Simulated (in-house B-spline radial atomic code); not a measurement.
**Md¹²⁺: excited configurations in jj coupling**

Wanted: excitation energies of Md¹²⁺ as differences of total energies (ΔSCF).

Method: Dirac-Hartree-Fock, average of configuration, Fermi nucleus, basis-set limit. Code: in-house B-spline radial atomic code version 1.

## 1. Starting point

| Property | Result |
| --- | --- |
| element | mendelevium (Z = 101) |
| charge | +12 |
| electrons | 89 |
| configuration | 1s2 2s2 2p6 3s2 3p6 3d10 4s2 4p6 4d10 4f14 5s2 5p6 5d10 5f-6 5f+1 6s2 6p-2 |
| Hamiltonian | Dirac-Coulomb |
| nucleus | Fermi, rms radius 5.892 fm |

In configurations, a minus sign after the shell means j = l − 1/2 and a plus sign j = l + 1/2; the count of electrons follows.

Settings, as recorded:

```ini
Z = 101
electrons = 89.0
configuration = 1s2 2s2 2p6 3s2 3p6 3d10 4s2 4p6 4d10 4f14 5s2 5p6 5d10 5f-6 5f+1 6s2 6p-2
hamiltonian = dirac
method = hf
spin_polarised = False
nucleus = fermi
rms_radius = 5.892056891708521
mass_number = 258
atomic_mass = 258.098433634
speed_of_light = 137.035999084
```

This reference run was done before. Its total energy is -35753.849840 hartree, and its levels are (the highest eight at most):

| orbital | occupation | energy (eV) | <r> (bohr) |
| --- | --- | --- | --- |
| 5p1/2 | 2 | -623.34 | 0.5737 |
| 5p3/2 | 4 | -512.23 | 0.6484 |
| 5d3/2 | 4 | -387.80 | 0.7003 |
| 5d5/2 | 6 | -361.83 | 0.7210 |
| 6s1/2 | 2 | -259.57 | 1.109 |
| 6p1/2 | 2 | -230.33 | 1.173 |
| 5f5/2 | 6 | -219.81 | 0.8612 |
| 5f7/2 | 1 | -213.89 | 0.8744 |

## 2. Configuration 1s2 2s2 2p6 3s2 3p6 3d10 4s2 4p6 4d10 4f14 5s2 5p6 5d-3 5d+6 5f-1 5f+6 6s2 6p+2 6d-1

Settings, as recorded:

```ini
Z = 101
electrons = 89.0
configuration = 1s2 2s2 2p6 3s2 3p6 3d10 4s2 4p6 4d10 4f14 5s2 5p6 5d-3 5d+6 5f-1 5f+6 6s2 6p+2 6d-1
hamiltonian = dirac
method = hf
spin_polarised = False
nucleus = fermi
rms_radius = 5.892056891708521
mass_number = 258
atomic_mass = 258.098433634
speed_of_light = 137.035999084
```

The program writes no log. Results of the run, from its result record (rounded, main fields):

```text
{
  "status": "converged",
  "iterations": 10,
  "energy [hartree]": {"total": -35743.3335354, "kinetic": 46312.1859703, "nuclear": -93898.8668256, "coulomb": 12385.0949741, "exact_exchange": -541.747654222},
  "breit [hartree]": {"gaunt": 59.36787, "retardation": -6.178125, "frequency_dependence": -1.582329},
  "qed [hartree]": {"self_energy": 51.56952, "uehling": -15.02445, "wichmann_kroll": 0.8805158},
  "recoil [hartree]": 0.04094064,
  "total_with_corrections [hartree]": -35654.2595956,
  "orbitals [hartree, bohr; first row names the columns]": [
    ["name", "occ", "eps", "<r>"],
    ["1s1/2", 2.0, -5398.9202, 0.011811],
    ["2s1/2", 2.0, -1060.7543, 0.048639],
    ["2p1/2", 2.0, -1025.8223, 0.038831],
    ["2p3/2", 4.0, -799.31629, 0.050331],
    ["3s1/2", 2.0, -285.42635, 0.12724],
    ["3p1/2", 2.0, -269.37973, 0.1189],
    ["3p3/2", 4.0, -215.48672, 0.13937],
    ["3d3/2", 4.0, -190.77265, 0.11968],
    ["3d5/2", 6.0, -180.62794, 0.12555],
    ["4s1/2", 2.0, -84.638726, 0.27424],
    ["4p1/2", 2.0, -77.116552, 0.27129],
    ["4p3/2", 4.0, -62.257255, 0.30893],
    ["4d3/2", 4.0, -50.472637, 0.3028],
    ["4d5/2", 6.0, -47.870758, 0.31338],
    ["4f5/2", 6.0, -32.334551, 0.29599],
    ["4f7/2", 8.0, -31.680536, 0.301],
    ["5s1/2", 2.0, -26.580184, 0.5557],
    ["5p1/2", 2.0, -23.209242, 0.57082],
    ["5p3/2", 4.0, -19.445845, 0.64492],
    ["5d3/2", 3.0, -14.405672, 0.68919],
    ["5d5/2", 6.0, -14.026611, 0.71571],
    ["5f5/2", 1.0, -8.3412999, 0.84468],
    ["5f7/2", 6.0, -8.364643, 0.85278],
    ["6s1/2", 2.0, -9.8075151, 1.0981],
    ["6p3/2", 2.0, -7.6704899, 1.2937],
    ["6d3/2", 1.0, -5.9798424, 1.493]
  ],
  "sum_r [bohr^k]": {"-1": 930.0146, "1": 35.71649, "2": 26.70751},
  "energy_minus_base [hartree]": 10.516305,
  "energy_minus_base_with_corrections [hartree]": 10.472096
}
```

Wall time 1.5 s (1 thread, shared host).

energy_minus_base is the energy less that of the reference run.

## 3. 1s2 2s2 2p6 3s2 3p6 3d10 4s2 4p6 4d10 4f14 5s2 5p6 5d-3 5d+6 5f-1 5f+6 6s2 6p+2 7p+1

Settings, as recorded:

```ini
Z = 101
electrons = 89.0
configuration = 1s2 2s2 2p6 3s2 3p6 3d10 4s2 4p6 4d10 4f14 5s2 5p6 5d-3 5d+6 5f-1 5f+6 6s2 6p+2 7p+1
hamiltonian = dirac
method = hf
spin_polarised = False
nucleus = fermi
rms_radius = 5.892056891708521
mass_number = 258
atomic_mass = 258.098433634
speed_of_light = 137.035999084
```

From the record:

```text
{
  "status": "converged",
  "iterations": 10,
  "energy [hartree]": {"total": -35741.6674219, "kinetic": 46310.5749927, "nuclear": -93878.1053131, "coulomb": 12367.5046562, "exact_exchange": -541.64175766},
  "breit [hartree]": {"gaunt": 59.36764, "retardation": -6.178353, "frequency_dependence": -1.582957},
  "qed [hartree]": {"self_energy": 51.57111, "uehling": -15.02465, "wichmann_kroll": 0.8805273},
  "recoil [hartree]": 0.04093825,
  "total_with_corrections [hartree]": -35652.5931618,
  "orbitals [hartree, bohr; first row names the columns]": [
    ["name", "occ", "eps", "<r>"],
    ["1s1/2", 2.0, -5399.13, 0.011811],
    ["2s1/2", 2.0, -1060.9688, 0.048639],
    ["2p1/2", 2.0, -1026.0337, 0.038831],
    ["2p3/2", 4.0, -799.53229, 0.050331],
    ["3s1/2", 2.0, -285.63584, 0.12724],
    ["3p1/2", 2.0, -269.58823, 0.1189],
    ["3p3/2", 4.0, -215.69635, 0.13937],
    ["3d3/2", 4.0, -190.97927, 0.11968],
    ["3d5/2", 6.0, -180.83828, 0.12555],
    ["4s1/2", 2.0, -84.843202, 0.27423],
    ["4p1/2", 2.0, -77.317552, 0.27129],
    ["4p3/2", 4.0, -62.461707, 0.30891],
    ["4d3/2", 4.0, -50.670408, 0.3028],
    ["4d5/2", 6.0, -48.074168, 0.31336],
    ["4f5/2", 6.0, -32.535549, 0.29595],
    ["4f7/2", 8.0, -31.883879, 0.30097],
    ["5s1/2", 2.0, -26.775079, 0.55557],
    ["5p1/2", 2.0, -23.394423, 0.57084],
    ["5p3/2", 4.0, -19.640358, 0.64464],
    ["5d3/2", 3.0, -14.584874, 0.68956],
    ["5d5/2", 6.0, -14.217687, 0.71521],
    ["5f5/2", 1.0, -8.5178688, 0.8407],
    ["5f7/2", 6.0, -8.5490549, 0.85036],
    ["6s1/2", 2.0, -9.9691678, 1.0927],
    ["6p3/2", 2.0, -7.8160885, 1.2803],
    ["7p3/2", 1.0, -4.3067424, 2.2704]
  ],
  "sum_r [bohr^k]": {"-1": 929.8091, "1": 36.43389, "2": 29.75175},
  "energy_minus_base [hartree]": 12.1824185,
  "energy_minus_base_with_corrections [hartree]": 12.1385298
}
```

Run time: 1.5 s. Hardware: 1 thread, shared host.

## 4. Configuration 1s2 2s2 2p6 3s2 3p6 3d10 4s2 4p6 4d10 4f14 5s2 5p6 5d10 5f-1 5f+6 6s2 6p-1 6d+1

Settings, as recorded:

```ini
Z = 101
electrons = 89.0
configuration = 1s2 2s2 2p6 3s2 3p6 3d10 4s2 4p6 4d10 4f14 5s2 5p6 5d10 5f-1 5f+6 6s2 6p-1 6d+1
hamiltonian = dirac
method = hf
spin_polarised = False
nucleus = fermi
rms_radius = 5.892056891708521
mass_number = 258
atomic_mass = 258.098433634
speed_of_light = 137.035999084
```

From the record:

```text
{
  "status": "converged",
  "iterations": 9,
  "energy [hartree]": {"total": -35750.5288968, "kinetic": 46322.2519229, "nuclear": -93953.3085923, "coulomb": 12424.033463, "exact_exchange": -543.505690366},
  "breit [hartree]": {"gaunt": 59.38255, "retardation": -6.178199, "frequency_dependence": -1.578596},
  "qed [hartree]": {"self_energy": 51.5658, "uehling": -15.02489, "wichmann_kroll": 0.8805493},
  "recoil [hartree]": 0.040919,
  "total_with_corrections [hartree]": -35661.440766,
  "orbitals [hartree, bohr; first row names the columns]": [
    ["name", "occ", "eps", "<r>"],
    ["1s1/2", 2.0, -5398.3829, 0.011811],
    ["2s1/2", 2.0, -1060.2239, 0.04864],
    ["2p1/2", 2.0, -1025.3053, 0.038831],
    ["2p3/2", 4.0, -798.78062, 0.050332],
    ["3s1/2", 2.0, -284.92787, 0.12725],
    ["3p1/2", 2.0, -268.89054, 0.1189],
    ["3p3/2", 4.0, -214.98652, 0.13938],
    ["3d3/2", 4.0, -190.28462, 0.11968],
    ["3d5/2", 6.0, -180.12597, 0.12556],
    ["4s1/2", 2.0, -84.168265, 0.2743],
    ["4p1/2", 2.0, -76.66871, 0.27128],
    ["4p3/2", 4.0, -61.785886, 0.30907],
    ["4d3/2", 4.0, -50.032905, 0.30255],
    ["4d5/2", 6.0, -47.40663, 0.3135],
    ["4f5/2", 6.0, -31.880293, 0.29624],
    ["4f7/2", 8.0, -31.214228, 0.3012],
    ["5s1/2", 2.0, -26.200414, 0.55741],
    ["5p1/2", 2.0, -22.935264, 0.57289],
    ["5p3/2", 4.0, -19.085221, 0.64805],
    ["5d3/2", 4.0, -14.081334, 0.69572],
    ["5d5/2", 6.0, -13.694109, 0.72015],
    ["5f5/2", 1.0, -8.1311329, 0.85574],
    ["5f7/2", 6.0, -8.0802498, 0.86775],
    ["6s1/2", 2.0, -9.5940253, 1.1046],
    ["6p1/2", 1.0, -8.5247529, 1.1708],
    ["6d5/2", 1.0, -5.7651137, 1.5465]
  ],
  "sum_r [bohr^k]": {"-1": 930.5537, "1": 35.23276, "2": 25.59289},
  "energy_minus_base [hartree]": 3.3209436,
  "energy_minus_base_with_corrections [hartree]": 3.29092562
}
```

Wall time 1.4 s (1 thread, shared host).

## 5. Run with 1s2 2s2 2p6 3s2 3p6 3d10 4s2 4p6 4d10 4f14 5s2 5p6 5d-3 5d+6 5f-4 5f+3 6s2 6p-1 6p+1 9d+1

Settings, as recorded:

```ini
Z = 101
electrons = 89.0
configuration = 1s2 2s2 2p6 3s2 3p6 3d10 4s2 4p6 4d10 4f14 5s2 5p6 5d-3 5d+6 5f-4 5f+3 6s2 6p-1 6p+1 9d+1
hamiltonian = dirac
method = hf
spin_polarised = False
nucleus = fermi
rms_radius = 5.892056891708521
mass_number = 258
atomic_mass = 258.098433634
speed_of_light = 137.035999084
```

From the record:

```text
{
  "status": "converged",
  "iterations": 9,
  "energy [hartree]": {"total": -35740.2158013, "kinetic": 46312.7980283, "nuclear": -93863.3611676, "coulomb": 12350.9516755, "exact_exchange": -540.604337507},
  "breit [hartree]": {"gaunt": 59.38135, "retardation": -6.177498, "frequency_dependence": -1.580217},
  "qed [hartree]": {"self_energy": 51.57009, "uehling": -15.02573, "wichmann_kroll": 0.8806003},
  "recoil [hartree]": 0.04092926,
  "total_with_corrections [hartree]": -35651.1262843,
  "orbitals [hartree, bohr; first row names the columns]": [
    ["name", "occ", "eps", "<r>"],
    ["1s1/2", 2.0, -5399.2903, 0.011811],
    ["2s1/2", 2.0, -1061.1396, 0.048639],
    ["2p1/2", 2.0, -1026.2133, 0.038831],
    ["2p3/2", 4.0, -799.69983, 0.050331],
    ["3s1/2", 2.0, -285.80874, 0.12724],
    ["3p1/2", 2.0, -269.79198, 0.1189],
    ["3p3/2", 4.0, -215.85328, 0.13937],
    ["3d3/2", 4.0, -191.19799, 0.11969],
    ["3d5/2", 6.0, -180.98078, 0.12554],
    ["4s1/2", 2.0, -85.018194, 0.27425],
    ["4p1/2", 2.0, -77.515509, 0.27124],
    ["4p3/2", 4.0, -62.629706, 0.30894],
    ["4d3/2", 4.0, -50.86516, 0.30286],
    ["4d5/2", 6.0, -48.240864, 0.31331],
    ["4f5/2", 6.0, -32.770901, 0.29579],
    ["4f7/2", 8.0, -32.01972, 0.30111],
    ["5s1/2", 2.0, -26.95013, 0.55579],
    ["5p1/2", 2.0, -23.679324, 0.57155],
    ["5p3/2", 4.0, -19.761929, 0.64491],
    ["5d3/2", 3.0, -14.982947, 0.69205],
    ["5d5/2", 6.0, -14.262975, 0.71479],
    ["5f5/2", 4.0, -8.7723176, 0.84189],
    ["5f7/2", 3.0, -8.6944277, 0.85161],
    ["6s1/2", 2.0, -10.176275, 1.0918],
    ["6p1/2", 1.0, -9.0881081, 1.1515],
    ["6p3/2", 1.0, -8.0086779, 1.2859],
    ["9d5/2", 1.0, -1.7610884, 5.359]
  ],
  "sum_r [bohr^k]": {"-1": 929.6631, "1": 39.38495, "2": 55.72756},
  "energy_minus_base [hartree]": 13.6340391,
  "energy_minus_base_with_corrections [hartree]": 13.6054073
}
```

Run time: 1.5 s. Hardware: 1 thread, shared host.

## 6. 1s2 2s2 2p6 3s2 3p6 3d10 4s2 4p6 4d10 4f14 5s2 5p6 5d10 5f-1 5f+6 6s2 6p+1 10g-1

Settings, as recorded:

```ini
Z = 101
electrons = 89.0
configuration = 1s2 2s2 2p6 3s2 3p6 3d10 4s2 4p6 4d10 4f14 5s2 5p6 5d10 5f-1 5f+6 6s2 6p+1 10g-1
hamiltonian = dirac
method = hf
spin_polarised = False
nucleus = fermi
rms_radius = 5.892056891708521
mass_number = 258
atomic_mass = 258.098433634
speed_of_light = 137.035999084
```

From the record:

```text
{
  "status": "converged",
  "iterations": 9,
  "energy [hartree]": {"total": -35744.7160166, "kinetic": 46313.4900905, "nuclear": -93886.4544947, "coulomb": 12371.5012832, "exact_exchange": -543.252895604},
  "breit [hartree]": {"gaunt": 59.37076, "retardation": -6.177613, "frequency_dependence": -1.580597},
  "qed [hartree]": {"self_energy": 51.56554, "uehling": -15.02407, "wichmann_kroll": 0.8804904},
  "recoil [hartree]": 0.04092812,
  "total_with_corrections [hartree]": -35655.6405752,
  "orbitals [hartree, bohr; first row names the columns]": [
    ["name", "occ", "eps", "<r>"],
    ["1s1/2", 2.0, -5399.0321, 0.011811],
    ["2s1/2", 2.0, -1060.8541, 0.048639],
    ["2p1/2", 2.0, -1025.931, 0.038831],
    ["2p3/2", 4.0, -799.41119, 0.050332],
    ["3s1/2", 2.0, -285.54401, 0.12724],
    ["3p1/2", 2.0, -269.49993, 0.1189],
    ["3p3/2", 4.0, -215.60347, 0.13938],
    ["3d3/2", 4.0, -190.90016, 0.11967],
    ["3d5/2", 6.0, -180.74148, 0.12556],
    ["4s1/2", 2.0, -84.772996, 0.27427],
    ["4p1/2", 2.0, -77.263036, 0.27129],
    ["4p3/2", 4.0, -62.3908, 0.30901],
    ["4d3/2", 4.0, -50.632501, 0.3025],
    ["4d5/2", 6.0, -48.006475, 0.31347],
    ["4f5/2", 6.0, -32.481304, 0.29617],
    ["4f7/2", 8.0, -31.816291, 0.30113],
    ["5s1/2", 2.0, -26.785847, 0.55711],
    ["5p1/2", 2.0, -23.499464, 0.57287],
    ["5p3/2", 4.0, -19.668745, 0.64725],
    ["5d3/2", 4.0, -14.644597, 0.69355],
    ["5d5/2", 6.0, -14.263709, 0.71918],
    ["5f5/2", 1.0, -8.6781624, 0.84876],
    ["5f7/2", 6.0, -8.636802, 0.86157],
    ["6s1/2", 2.0, -10.087205, 1.0989],
    ["6p3/2", 1.0, -8.0126816, 1.2951],
    ["10g7/2", 1.0, -0.92268597, 9.7272]
  ],
  "sum_r [bohr^k]": {"-1": 929.8917, "1": 43.46221, "2": 130.4191},
  "energy_minus_base [hartree]": 9.13382378,
  "energy_minus_base_with_corrections [hartree]": 9.09111647
}
```

Run time: 3 s. Hardware: 1 thread, shared host.

## 7. Energies above the reference

| net move | configuration | energy above the reference (eV) | with Breit, QED, recoil (eV) | largest <r> (bohr) |
| --- | --- | --- | --- | --- |
| 5×5f5/2, 6p1/2 → 5×5f7/2, 6d5/2 | 1s2 2s2 2p6 3s2 3p6 3d10 4s2 4p6 4d10 4f14 5s2 5p6 5d10 5f-1 5f+6 6s2 6p-1 6d+1 | 90.367 | 89.551 | 1.55 |
| 5×5f5/2, 2×6p1/2 → 10g7/2, 5×5f7/2, 6p3/2 | 1s2 2s2 2p6 3s2 3p6 3d10 4s2 4p6 4d10 4f14 5s2 5p6 5d10 5f-1 5f+6 6s2 6p+1 10g-1 | 248.54 | 247.38 | 9.73 |
| 5d3/2, 5×5f5/2, 2×6p1/2 → 5×5f7/2, 6d3/2, 2×6p3/2 | 1s2 2s2 2p6 3s2 3p6 3d10 4s2 4p6 4d10 4f14 5s2 5p6 5d-3 5d+6 5f-1 5f+6 6s2 6p+2 6d-1 | 286.16 | 284.96 | 1.49 |
| 5d3/2, 5×5f5/2, 2×6p1/2 → 5×5f7/2, 2×6p3/2, 7p3/2 | 1s2 2s2 2p6 3s2 3p6 3d10 4s2 4p6 4d10 4f14 5s2 5p6 5d-3 5d+6 5f-1 5f+6 6s2 6p+2 7p+1 | 331.50 | 330.31 | 2.27 |
| 5d3/2, 2×5f5/2, 6p1/2 → 2×5f7/2, 6p3/2, 9d5/2 | 1s2 2s2 2p6 3s2 3p6 3d10 4s2 4p6 4d10 4f14 5s2 5p6 5d-3 5d+6 5f-4 5f+3 6s2 6p-1 6p+1 9d+1 | 371.00 | 370.22 | 5.36 |

**Reading.** At the bottom stands 5×5f5/2, 6p1/2 → 5×5f7/2, 6d5/2 (90.367 eV), at the top 5d3/2, 2×5f5/2, 6p1/2 → 2×5f7/2, 6p3/2, 9d5/2 (371.00 eV). Koopmans' estimate of the ionisation threshold is 213.89 eV; 4 configurations exceed it by over 2 % and could autoionise. Two partly filled shells share a symmetry and can mix in the average, which may lower the energy, for: 5d3/2, 5×5f5/2, 2×6p1/2 → 5×5f7/2, 6d3/2, 2×6p3/2; 5d3/2, 5×5f5/2, 2×6p1/2 → 5×5f7/2, 2×6p3/2, 7p3/2. These are averages over configurations, without correlation, not spectroscopic levels.
